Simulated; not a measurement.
# Ru3N2: a trial structure relaxed, part 2 of 4

Aim: relax Ru3N2 from this start, La2O3 type (P321, No. 150), and see where it ends.

DFT PBE, scalar-relativistic, plane waves, PAW. The steps go on from the part before.

## (3) A loose first relaxation

Contents of input.yaml:

```yaml
crystal:
  lattice:
    - [3.3316984287, 0.0, 0.0]
    - [-1.6658492143, 2.885335477, 0.0]
    - [0.0, 0.0, 5.1882936431]
  atoms:
    - { symbol: Ru, position: [0.25, 0.25, 0.0] }
    - { symbol: Ru, position: [0.75, 0.0, 0.0] }
    - { symbol: Ru, position: [0.0, 0.75, 0.0] }
    - { symbol: "N", position: [0.3333333333, 0.6666666667, 0.25] }
    - { symbol: "N", position: [0.6666666667, 0.3333333333, 0.75] }
basis:
  ecutwfc: 420
kpoints:
  mp_grid: { grid: [6, 6, 4] }
hamiltonian:
  xc: pbe
scf:
  occupations: { method: gaussian, width: 0.1 }
  lower_state_search: "off"
output:
  forces: true
  stress: true
  eigenvalues: true
relax:
  adjacent_minimum: "off"
  f_tol: 0.04
  max_steps: 70
  cell: { stress_tol: 0.4 }
```

Run with:

```sh
dft run input.yaml --threads 1 --pin off --max-ram 2560MiB --backend cpu --events-out ev --progress --plain --runs-dir out
```

What it wrote:

```text
Warning: RAYON_NUM_THREADS=1 ignored (pool sized by the plan → 1); use --threads N
Engine: dft, x86_64-unknown-linux-gnu
Pseudopotentials: kind: paw
Pseudopotential: Ru, paw, valence charge 16, recommended cutoff 420 eV (normal), Ru.paw
Pseudopotential: N, paw, valence charge 5, recommended cutoff 420 eV (normal), N.paw
Functional definition: PBE
  parameter kappa = 0.804
  parameter beta = 0.06672455060314922
  exchange = pbe_x(kappa = kappa, mu = beta*pi^2/3)
  correlation = pbe_c(beta = beta)
Crystal: 5 atoms, lattice volume = 49.875 Å³
Basis set: ecut = 420 eV, 977 PW (Γ), exchange–correlation on 48×48×72 points (8 copies of the dense FFT grid, shifted against one another)
Bands: 35, of which v1, the nominal top of the filled ones, is band 29 counted from 1 (28 counted from 0)
Symmetry: 6 space group operations
Space group: P321 (ITA 150), of the structure as read, at distance tolerance 3.7e-5 Å
k-points: 24 of 144 (time reversal used)
Non-local potential: Ru, projectors of the file, l = 0: 3, l = 1: 2, l = 2: 2, l = 3: 1
Non-local potential: N, projectors of the file, l = 0: 2, l = 1: 2, l = 2: 1
PAW form: soft (Blöchl's): semilocal exchange-correlation on the pseudo side does not see the compensation charge
PAW one-centre angular grid: Ru, 590 points (default); XC on 64 Gauss nodes
PAW one-centre angular grid: N, 110 points (default); XC on 64 Gauss nodes
Initial density: superposition of atomic densities (neutral atoms: chi_scale 0, normalization atom), corrected by the library's trained network
Initial wavefunctions: pseudopotential atomic-orbital guess
Functional: x = pbe(κ = 0.804, μ = 0.2195149727645171), c = pbe(β = 0.06672455060314922)
SCF iter   1: F=—  HF=-18297.506681 eV  |F-HF|=—  |Δ(HF+E_count)|=         —  Δρ=1.81e-1  dr2=2.87e1  ethr=1.77e-3  ⟨swp⟩=8.9  Hψ=5498  notcnv=0  defer=2
preconditioner: auto → LDOS  [metal: Δε(μ)=0.035 eV  Ē_g=13.219 eV  σ=0.100 eV  W_gap=0.19  n_scr=22 (ndim 8)  ℏωp=30.7 eV  f_vac=0.159  D(μ)=3.60/eV (n_scr^D=34)  β→1.0]
SCF iter   2: F=—  HF=-18293.091328 eV  |F-HF|=—  |Δ(HF+E_count)|=    4.42e0  Δρ=7.24e-2  dr2=2.05e0  ethr=1.77e-3  ⟨swp⟩=4.9  Hψ=2460  notcnv=0  defer=30
SCF iter   3: F=—  HF=-18292.793966 eV  |F-HF|=—  |Δ(HF+E_count)|=   2.97e-1  Δρ=3.54e-2  dr2=9.68e-1  ethr=1.77e-3  ⟨swp⟩=3.2  Hψ=1962  notcnv=0  defer=28
SCF iter   4: F=—  HF=-18292.640874 eV  |F-HF|=—  |Δ(HF+E_count)|=   1.53e-1  Δρ=1.14e-2  dr2=7.04e-2  ethr=1.67e-3  ⟨swp⟩=3.0  Hψ=1657  notcnv=0  defer=28
SCF iter   5: F=—  HF=-18292.626858 eV  |F-HF|=—  |Δ(HF+E_count)|=   1.40e-2  Δρ=4.59e-3  dr2=1.12e-2  ethr=1.21e-4  ⟨swp⟩=2.6  Hψ=1642  notcnv=0  defer=27
SCF iter   6: F=—  HF=-18292.625763 eV  |F-HF|=—  |Δ(HF+E_count)|=   1.10e-3  Δρ=1.02e-3  dr2=2.56e-4  ethr=1.92e-5  ⟨swp⟩=2.2  Hψ=1222  notcnv=0  defer=27
SCF iter   7: F=—  HF=-18292.625877 eV  |F-HF|=—  |Δ(HF+E_count)|=   1.14e-4  Δρ=1.83e-4  dr2=1.14e-5  ethr=4.41e-7  ⟨swp⟩=2.7  Hψ=1724  notcnv=0  defer=27
SCF iter   8: F=—  HF=-18292.625945 eV  |F-HF|=—  |Δ(HF+E_count)|=   6.81e-5  Δρ=4.40e-5  dr2=6.57e-7  ethr=1.97e-8  ⟨swp⟩=3.2  Hψ=1829  notcnv=0  defer=27
SCF iter   9: F=-18292.625945 eV  HF=-18292.625945 eV  |F-HF|=7.51e-8  |Δ(HF+E_count)|=   1.51e-7  Δρ=1.27e-5  dr2=9.44e-8  ethr=1.72e-10  ⟨swp⟩=16.4  Hψ=5181  notcnv=0
SCF 1 converged in 9 iterations: F = -18292.625945 eV  dr2 = 9.44e-8
relax step   1: F+E_penalty+E_count = -18292.62594518 eV  Δ(F+E_penalty+E_count) = +0.000e0 eV  max|allowed force component| = 2.086e2 eV/Å  Δτ_max = 0.0000 Å  P = +835.610 GPa  Ω = 49.875 Å³  (9 SCF iters, dr2 threshold 1.00e-7 eV, accepted)
[... from here on, the SCF cycles and remarks between the steps are left out ...]
relax step   2: F+E_penalty+E_count = -18362.53021856 eV  Δ(F+E_penalty+E_count) = -6.990e1 eV  max|allowed force component| = 1.573e1 eV/Å  Δτ_max = 0.1951 Å  P = +368.877 GPa  Ω = 54.114 Å³  energy of the carried Pulay correction = -4.473e-2 eV  (9 SCF iters, dr2 threshold 5.00e-7 eV, accepted)
relax step   3: F+E_penalty+E_count = -18376.96485207 eV  Δ(F+E_penalty+E_count) = -1.443e1 eV  max|allowed force component| = 1.145e1 eV/Å  Δτ_max = 0.0595 Å  P = +220.773 GPa  Ω = 60.079 Å³  energy of the carried Pulay correction = -1.019e-1 eV  (8 SCF iters, dr2 threshold 5.00e-7 eV, accepted)
relax step   4: F+E_penalty+E_count = -18385.91818422 eV  Δ(F+E_penalty+E_count) = -8.953e0 eV  max|allowed force component| = 6.598e0 eV/Å  Δτ_max = 0.0167 Å  P = +129.968 GPa  Ω = 65.913 Å³  energy of the carried Pulay correction = -1.521e-1 eV  (8 SCF iters, dr2 threshold 5.00e-7 eV, accepted)
relax step   5: F+E_penalty+E_count = -18391.27521147 eV  Δ(F+E_penalty+E_count) = -5.357e0 eV  max|allowed force component| = 3.872e0 eV/Å  Δτ_max = 0.0207 Å  P = +72.801 GPa  Ω = 71.135 Å³  energy of the carried Pulay correction = -1.931e-1 eV  (8 SCF iters, dr2 threshold 5.00e-7 eV, accepted)
relax step   6: F+E_penalty+E_count = -18394.23363996 eV  Δ(F+E_penalty+E_count) = -2.958e0 eV  max|allowed force component| = 2.167e0 eV/Å  Δτ_max = 0.0667 Å  P = +37.150 GPa  Ω = 75.292 Å³  energy of the carried Pulay correction = -2.233e-1 eV  (7 SCF iters, dr2 threshold 5.00e-7 eV, accepted)
relax step   7: F+E_penalty+E_count = -18395.46916938 eV  Δ(F+E_penalty+E_count) = -1.236e0 eV  max|allowed force component| = 6.712e-1 eV/Å  Δτ_max = 0.0111 Å  P = +1.646 GPa  Ω = 78.742 Å³  energy of the carried Pulay correction = -2.470e-1 eV  (6 SCF iters, dr2 threshold 5.00e-7 eV, accepted)
relax step   8: F+E_penalty+E_count = -18395.64020964 eV  Δ(F+E_penalty+E_count) = -1.710e-1 eV  max|allowed force component| = 3.866e-1 eV/Å  Δτ_max = 0.0457 Å  P = -1.142 GPa  Ω = 75.660 Å³  energy of the carried Pulay correction = -2.259e-1 eV  (6 SCF iters, dr2 threshold 5.00e-7 eV, accepted)
relax step   9: F+E_penalty+E_count = -18395.76005312 eV  Δ(F+E_penalty+E_count) = -1.198e-1 eV  max|allowed force component| = 2.308e-1 eV/Å  Δτ_max = 0.0563 Å  P = -0.127 GPa  Ω = 71.909 Å³  energy of the carried Pulay correction = -1.989e-1 eV  (6 SCF iters, dr2 threshold 5.00e-7 eV, accepted)
relax step  10: F+E_penalty+E_count = -18395.85886276 eV  Δ(F+E_penalty+E_count) = -9.881e-2 eV  max|allowed force component| = 3.974e-1 eV/Å  Δτ_max = 0.0825 Å  P = +1.012 GPa  Ω = 67.982 Å³  energy of the carried Pulay correction = -1.688e-1 eV  (6 SCF iters, dr2 threshold 5.00e-7 eV, accepted)
relax step  11: F+E_penalty+E_count = -18395.96007457 eV  Δ(F+E_penalty+E_count) = -1.012e-1 eV  max|allowed force component| = 2.523e-1 eV/Å  Δτ_max = 0.1183 Å  P = +0.390 GPa  Ω = 64.062 Å³  energy of the carried Pulay correction = -1.367e-1 eV  (6 SCF iters, dr2 threshold 5.00e-7 eV, accepted)
relax step  12: F+E_penalty+E_count = -18396.04998619 eV  Δ(F+E_penalty+E_count) = -8.991e-2 eV  max|allowed force component| = 5.523e-1 eV/Å  Δτ_max = 0.1172 Å  P = +2.664 GPa  Ω = 60.042 Å³  energy of the carried Pulay correction = -1.015e-1 eV  (6 SCF iters, dr2 threshold 5.00e-7 eV, accepted)
relax step  13: F+E_penalty+E_count = -18396.20881977 eV  Δ(F+E_penalty+E_count) = -1.588e-1 eV  max|allowed force component| = 4.313e-1 eV/Å  Δτ_max = 0.1893 Å  P = -3.275 GPa  Ω = 56.450 Å³  energy of the carried Pulay correction = -6.786e-2 eV  (6 SCF iters, dr2 threshold 5.00e-7 eV, accepted)
relax step  14: F+E_penalty+E_count = -18396.41381530 eV  Δ(F+E_penalty+E_count) = -2.050e-1 eV  max|allowed force component| = 1.428e0 eV/Å  Δτ_max = 0.1777 Å  P = +7.939 GPa  Ω = 52.037 Å³  energy of the carried Pulay correction = -2.328e-2 eV  (7 SCF iters, dr2 threshold 5.00e-7 eV, accepted)
relax step  15: F+E_penalty+E_count = -18396.69298657 eV  Δ(F+E_penalty+E_count) = -2.792e-1 eV  max|allowed force component| = 9.479e-1 eV/Å  Δτ_max = 0.1950 Å  P = -6.256 GPa  Ω = 51.318 Å³  energy of the carried Pulay correction = -1.564e-2 eV  (6 SCF iters, dr2 threshold 5.00e-7 eV, accepted)
relax step  16: F+E_penalty+E_count = -18396.82816410 eV  Δ(F+E_penalty+E_count) = -1.352e-1 eV  max|allowed force component| = 7.749e-1 eV/Å  Δτ_max = 0.1956 Å  P = +13.694 GPa  Ω = 48.366 Å³  energy of the carried Pulay correction = +1.686e-2 eV  (6 SCF iters, dr2 threshold 5.00e-7 eV, accepted)
relax step  17: F+E_penalty+E_count = -18396.34938534 eV  Δ(F+E_penalty+E_count) = +4.788e-1 eV  max|allowed force component| = 7.462e-1 eV/Å  Δτ_max = 0.0783 Å  P = +34.231 GPa  Ω = 49.231 Å³  energy of the carried Pulay correction = +7.134e-3 eV  (7 SCF iters, dr2 threshold 5.00e-7 eV, rejected (line search))
relax step  18: F+E_penalty+E_count = -18396.96549727 eV  Δ(F+E_penalty+E_count) = -1.373e-1 eV  max|allowed force component| = 3.982e-1 eV/Å  Δτ_max = 0.0760 Å  P = -4.665 GPa  Ω = 50.439 Å³  energy of the carried Pulay correction = -6.161e-3 eV  (8 SCF iters, accepted)
relax step  19: F+E_penalty+E_count = -18396.98444156 eV  Δ(F+E_penalty+E_count) = -1.894e-2 eV  max|allowed force component| = 1.048e-1 eV/Å  Δτ_max = 0.0375 Å  P = -0.898 GPa  Ω = 50.265 Å³  energy of the carried Pulay correction = -4.272e-3 eV  (6 SCF iters, dr2 threshold 5.00e-7 eV, accepted)
relax step  20: F+E_penalty+E_count = -18396.98784650 eV  Δ(F+E_penalty+E_count) = -3.405e-3 eV  max|allowed force component| = 3.001e-2 eV/Å  Δτ_max = 0.0059 Å  P = +1.208 GPa  Ω = 50.034 Å³  energy of the carried Pulay correction = -1.743e-3 eV  (6 SCF iters, dr2 threshold 5.00e-7 eV, accepted)
relax step  21: F+E_penalty+E_count = -18396.98725759 eV  Δ(F+E_penalty+E_count) = +5.889e-4 eV  max|allowed force component| = 1.866e-3 eV/Å  Δτ_max = 0.0015 Å  P = -0.013 GPa  Ω = 50.131 Å³  energy of the carried Pulay correction = -2.808e-3 eV  (6 SCF iters, dr2 threshold 5.00e-7 eV, accepted)
relax step  22: F+E_penalty+E_count = -18399.49525223 eV  Δ(F+E_penalty+E_count) = -2.508e0 eV  max|allowed force component| = 2.727e-2 eV/Å  Δτ_max = 0.0000 Å  P = +44.323 GPa  Ω = 50.131 Å³  stress off target by 6.60e1 GPa  SCF on the basis re-selected at this cell (its energy is not comparable with the rows above)  (7 SCF iters)
relax step  23: F+E_penalty+E_count = -18400.55273230 eV  Δ(F+E_penalty+E_count) = -1.057e0 eV  max|allowed force component| = 7.113e-1 eV/Å  Δτ_max = 0.0340 Å  P = +24.639 GPa  Ω = 52.607 Å³  energy of the carried Pulay correction = -8.968e-3 eV  (7 SCF iters, dr2 threshold 5.00e-7 eV, accepted)
relax step  24: F+E_penalty+E_count = -18401.00103651 eV  Δ(F+E_penalty+E_count) = -4.483e-1 eV  max|allowed force component| = 5.636e-1 eV/Å  Δτ_max = 0.0108 Å  P = +6.591 GPa  Ω = 54.958 Å³  energy of the carried Pulay correction = -2.070e-2 eV  (7 SCF iters, dr2 threshold 5.00e-7 eV, accepted)
relax step  25: F+E_penalty+E_count = -18401.19285485 eV  Δ(F+E_penalty+E_count) = -1.918e-1 eV  max|allowed force component| = 1.682e-1 eV/Å  Δτ_max = 0.0326 Å  P = -0.521 GPa  Ω = 55.476 Å³  energy of the carried Pulay correction = -2.404e-2 eV  (6 SCF iters, dr2 threshold 5.00e-7 eV, accepted)
relax step  26: F+E_penalty+E_count = -18401.16891329 eV  Δ(F+E_penalty+E_count) = +2.394e-2 eV  max|allowed force component| = 1.090e-1 eV/Å  Δτ_max = 0.0171 Å  P = +1.316 GPa  Ω = 54.932 Å³  energy of the carried Pulay correction = -2.117e-2 eV  (6 SCF iters, dr2 threshold 5.00e-7 eV, rejected (line search))
relax step  27: F+E_penalty+E_count = -18401.20298414 eV  Δ(F+E_penalty+E_count) = -1.013e-2 eV  max|allowed force component| = 4.461e-2 eV/Å  Δτ_max = 0.0078 Å  P = -0.177 GPa  Ω = 55.284 Å³  energy of the carried Pulay correction = -2.299e-2 eV  (7 SCF iters, accepted)
relax step  28: F+E_penalty+E_count = -18401.20355859 eV  Δ(F+E_penalty+E_count) = -5.745e-4 eV  max|allowed force component| = 1.383e-2 eV/Å  Δτ_max = 0.0020 Å  P = -0.092 GPa  Ω = 55.233 Å³  energy of the carried Pulay correction = -2.270e-2 eV  (6 SCF iters, dr2 threshold 1.24e-7 eV, accepted)
relax step  29: F+E_penalty+E_count = -18401.26479778 eV  Δ(F+E_penalty+E_count) = -6.124e-2 eV  max|allowed force component| = 1.141e-2 eV/Å  Δτ_max = 0.0000 Å  P = +0.919 GPa  Ω = 55.233 Å³  stress off target by 1.52e0 GPa  SCF on the basis re-selected at this cell (its energy is not comparable with the rows above)  (6 SCF iters)
relax step  30: F+E_penalty+E_count = -18401.26464058 eV  Δ(F+E_penalty+E_count) = +1.572e-4 eV  max|allowed force component| = 4.542e-2 eV/Å  Δτ_max = 0.0063 Å  P = -0.906 GPa  Ω = 55.598 Å³  energy of the carried Pulay correction = -9.179e-4 eV  (6 SCF iters, dr2 threshold 5.00e-7 eV, accepted)
relax step  31: F+E_penalty+E_count = -18401.26576641 eV  Δ(F+E_penalty+E_count) = -1.126e-3 eV  max|allowed force component| = 1.002e-3 eV/Å  Δτ_max = 0.0011 Å  P = +0.027 GPa  Ω = 55.438 Å³  energy of the carried Pulay correction = -5.095e-4 eV  (6 SCF iters, dr2 threshold 5.00e-7 eV, accepted)
relax step  32: F+E_penalty+E_count = -18401.26627787 eV  Δ(F+E_penalty+E_count) = -5.115e-4 eV  max|allowed force component| = 9.669e-4 eV/Å  Δτ_max = 0.0000 Å  P = +0.025 GPa  Ω = 55.438 Å³  stress off target by 4.45e-2 GPa  SCF on the basis re-selected at this cell (its energy is not comparable with the rows above)  (7 SCF iters)
basis re-selected at this cell: Δ(F+E_penalty+E_count) = -5.115e-4 eV, ΔP = -0.002 GPa vs the last step (what re-selecting the basis moved, of the pressure what is left beyond the Pulay correction that the steps carried, after the strain that the cell walked since its last selection, with what the two solves' SCF thresholds leave and, on support functions, any second-order correction that the steps lacked; it is no measure of the basis error at this ecutwfc). This SCF's stress stands 4.45e-2 GPa from its target on what of the cell is left free (relax.cell.stress_tol is 4.00e-1 GPa) and its largest allowed force component is 9.67e-4 eV/Å (relax.f_tol is 4.00e-2 eV/Å): within both
SCF converged after 7 iterations
Free energy (F): -18401.266278 eV
Harris-Foulkes:  -18401.266278 eV  (|F-HF|=7.28e-12)
Internal energy: -18401.249919 eV  (E = F + TS)
E sigma→0 (E₀):  -18401.258098 eV
Entropy (-TS):   -0.016359 eV (-3.272 meV/atom)
Fermi energy:    20.445144 eV
--- Per-component energies (eV) ---
  E_band       = -237.665324
  E_kinetic    = 1800.330388
  E_local      = -4582.939880  (includes V_loc(G=0)·N_el)
  E_nonlocal   = 1126.187248
  E_hartree    = 1494.620615
  E_xc         = -688.898834
  E_vxc        = -866.795556  (∫ρ·V_xc dr)
  E_paw        = -10637.298803  (= ΣΔE_a)
  E_vpaw       = -703.688483  (= ΣTr[D̂ρ^β])
  E_aug_tail   = -0.000270  (compensation charges beyond the density's cutoff)
  E_ewald      = -6913.250382
  E_smearing   = -0.016359  (= −TS)
  E_closure    = -0.000000  (closes the sum)
  Σ components = -18401.266278   (vs F -18401.266278, Δ=0.00e0)
--- Forces (eV/Å), atoms counted from 1 ---
  atom   1  Ru    -0.00048347    -0.00083739    -0.00000000
  atom   2  Ru     0.00096694    -0.00000000     0.00000000
  atom   3  Ru    -0.00048347     0.00083739     0.00000000
  atom   4  N     -0.00000000    -0.00000000     0.00051628
  atom   5  N      0.00000000     0.00000000    -0.00051628
  max |Σ_I F_I| component: 4.75e-17 eV/Å
--- Stress (GPa, compression-positive) ---
        0.044452       0.000000      -0.000000
        0.000000       0.044452      -0.000000
       -0.000000      -0.000000      -0.014026
  P = ⅓ Tr σ = 0.0250 GPa (0.250 kbar)
--- Band table (eV; the first three rows and the last of 24) ---
  k-point 0: bands = ["-53.2183", "-53.1309", "-53.1309", "-23.5157", "-23.3432", "-23.3432", "-23.1243", "-23.1023", "-23.0135", "-23.0135", "-22.8237", "-22.8237", "2.5681", "4.3578", "12.7313", "12.7313", "13.8721", "14.1818", "14.1818", "14.6805", "15.4046", "16.1544", "16.8100", "16.8100", "18.4326", "18.4326", "18.9094", "18.9094", "19.8935", "20.1643", "20.1643", "20.8038", "20.8038", "21.2541", "21.6707"]
[... 3 lines left out ...]
--- Relaxed structure (29 steps of the walk, 27 accepted, 3 SCFs on fresh bases) ---
  F+E_penalty+E_count = -18401.26627787 eV   max|allowed force component| = 9.669e-4 eV/Å   (the final SCF, on the basis selected at the relaxed cell)
  cell:  # Å, volume = 55.4378 Å³
    - [4.824021910430283, -4.179765166403425e-11, -4.0488702350085994e-18]
    - [-2.4120109551789435, 4.177725522866264, -1.232595164407831e-32]
    - [-6.3051107870961296e-18, -3.640257410127523e-18, 2.750787316606252]
  atoms:
    - { symbol: Ru, position: [0.3342852759611119, 0.3342852759611119, 5.4452856704809644e-18] }
    - { symbol: Ru, position: [0.6657147240388879, -2.8728083341200964e-18, -5.637264351157538e-19] }
    - { symbol: Ru, position: [2.220446049250313e-16, 0.665714724038888, 2.4407796176826028e-18] }
    - { symbol: N, position: [0.3333333333333333, 0.6666666666666667, 0.49993655963932854] }
    - { symbol: N, position: [0.6666666666666666, 0.3333333333333333, 0.5000634403606717] }
```

It took 6 min on 1 thread of Intel Xeon at 2.50GHz (Skylake/Cascade Lake), shared host; peak memory 0.38 GiB.

The steps of the relaxation:

| step | E - E(step 1) (eV/cell) | largest force component (eV/Å) | pressure (GPa) | volume (Å³) |
| --- | --- | --- | --- | --- |
| 1 | 0.0000 | 208.6129 | 835.61 | 49.88 |
| 2 | -69.9043 | 15.7262 | 368.88 | 54.11 |
| 3 | -84.3389 | 11.4531 | 220.77 | 60.08 |
| 4 | -93.2922 | 6.5985 | 129.97 | 65.91 |
| 5 | -98.6493 | 3.8717 | 72.80 | 71.13 |
| 6 | -101.6077 | 2.1671 | 37.15 | 75.29 |
| 7 | -102.8432 | 0.6712 | 1.65 | 78.74 |
| 8 | -103.0143 | 0.3866 | -1.14 | 75.66 |
| 9 | -103.1341 | 0.2308 | -0.13 | 71.91 |
| 10 | -103.2329 | 0.3974 | 1.01 | 67.98 |
| 11 | -103.3341 | 0.2523 | 0.39 | 64.06 |
| 12 | -103.4240 | 0.5523 | 2.66 | 60.04 |
| 13 | -103.5829 | 0.4313 | -3.27 | 56.45 |
| 14 | -103.7879 | 1.4276 | 7.94 | 52.04 |
| 15 | -104.0670 | 0.9479 | -6.26 | 51.32 |
| 16 | -104.2022 | 0.7749 | 13.69 | 48.37 |
| 17 | -103.7234 | 0.7462 | 34.23 | 49.23 |
| 18 | -104.3396 | 0.3982 | -4.67 | 50.44 |
| 19 | -104.3585 | 0.1048 | -0.90 | 50.27 |
| 20 | -104.3619 | 0.0300 | 1.21 | 50.03 |
| 21 | -104.3613 | 0.0019 | -0.01 | 50.13 |
| 22 | -106.8693 | 0.0273 | 44.32 | 50.13 |
| 23 | -107.9268 | 0.7113 | 24.64 | 52.61 |
| 24 | -108.3751 | 0.5636 | 6.59 | 54.96 |
| 25 | -108.5669 | 0.1682 | -0.52 | 55.48 |
| 26 | -108.5430 | 0.1090 | 1.32 | 54.93 |
| 27 | -108.5770 | 0.0446 | -0.18 | 55.28 |
| 28 | -108.5776 | 0.0138 | -0.09 | 55.23 |
| 29 | -108.6389 | 0.0114 | 0.92 | 55.23 |
| 30 | -108.6387 | 0.0454 | -0.91 | 55.60 |
| 31 | -108.6398 | 0.0010 | 0.03 | 55.44 |
| 32 | -108.6403 | 0.0010 | 0.02 | 55.44 |

Step 1 is the start. Steps 22, 29, 32 each repeat the geometry before them on a plane-wave basis chosen anew, so the energy can jump there without any move. Steps 17, 26 were tried and not accepted.

|  | before | after | change |
| --- | --- | --- | --- |
| a (Å) | 3.332 | 4.824 | +44.8 % |
| b (Å) | 3.332 | 4.824 | +44.8 % |
| c (Å) | 5.188 | 2.751 | -47.0 % |
| volume (Å³/atom) | 9.98 | 11.09 | +11.2 % |
| shortest distance (Å) | 1.443 | 2.114 | +46.5 % |
| space group (0.01 Å) | P321 | P-62m | changed |

(Continued in part 3 of 4.)
